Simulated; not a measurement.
# MnCuO2: the cost of one run

Computed with an electronic-structure code (DFT PBE+U (U_eff = 3.9 eV on Mn 3d, 4 eV on Cu 3d), scalar-relativistic, plane waves, PAW, unless a step's input says otherwise).

## 1. The structure to begin with

Symmetry: C2/m, No. 12, monoclinic system. Conventional cell: a = 5.760 Å, b = 2.950 Å, c = 5.930 Å, α = 90.00°, β = 103.27°, γ = 90.00°. Mn (site symmetry 2/m) has 4 O at 1.97 Å as nearest neighbours. Cu (site symmetry 2/m) is surrounded by 2 O at 1.87 Å. O (site symmetry m) is surrounded by 1 Cu at 1.87 Å and 2 Mn at 1.97 Å.

As a file:

```cif
data_structure
_symmetry_space_group_name_H-M 'C2/m'
_symmetry_Int_Tables_number 12
_cell_length_a 5.7600
_cell_length_b 2.9497
_cell_length_c 5.9295
_cell_angle_alpha 90.000
_cell_angle_beta 103.273
_cell_angle_gamma 90.000
_cell_volume 98.05
loop_
_atom_site_label
_atom_site_type_symbol
_atom_site_symmetry_multiplicity
_atom_site_Wyckoff_symbol
_atom_site_fract_x
_atom_site_fract_y
_atom_site_fract_z
_atom_site_occupancy
Mn1 Mn 2 a 0.00000 0.00000 0.00000 1
Cu1 Cu 2 d 0.00000 0.50000 0.50000 1
O1 O 4 i 0.59705 0.00000 0.82270 1
```

An earlier run at PBE+U (U_eff = 3.9 eV on Mn 3d, 4 eV on Cu 3d) left this cell at 12.257 Å³/atom and -0.06 GPa (12×12×6 mesh).

## 2. Coarse mesh, to find the state of the open shells

File input.yaml:

```yaml
crystal:
  lattice:
    - [2.8799114802, -1.4748659485, 0.0251982067]
    - [2.8799114802, 1.4748659485, 0.0251982067]
    - [-1.4118248176, 0.0, 5.7589855276]
  atoms:
    - { symbol: Mn, position: [0.0, 0.0, 0.0], spin: 5.0 }
    - { symbol: Cu, position: [0.5, 0.5, 0.5], spin: -1.0 }
    - { symbol: O, position: [0.5970527406, 0.5970527406, 0.8227016473] }
    - { symbol: O, position: [0.4029472594, 0.4029472594, 0.1772983527] }
basis:
  ecutwfc: 420
  ecutrho_ratio: 4
kpoints:
  mp_grid: { grid: [5, 5, 3] }
hamiltonian:
  xc: pbe
  hubbard:
    sites:
      - { species: Mn, l: d, u_eff: 3.9 }
      - { species: Cu, l: d, u_eff: 4.0 }
  pseudopotentials: { kind: paw, frozen_core: stored }
scf:
  occupations: { method: gaussian, width: 0.05 }
output:
  forces: true
  stress: true
  eigenvalues: true
  populations: true
  hubbard: { sites: [{ species: Mn, l: d }, { species: Cu, l: d }] }
magnetization:
  spin_polarized: true
```

On the command line:

```bash
> dft run input.yaml --threads 2 --pin off --max-ram 5120MiB --backend cpu --events-out ev --progress --plain --runs-dir out
```

Q: Estimate wall time and peak memory on 2 threads of Intel Xeon Platinum 8488C (Sapphire Rapids), shared host.

About 4.5 s, with a peak of 0.47 GiB.
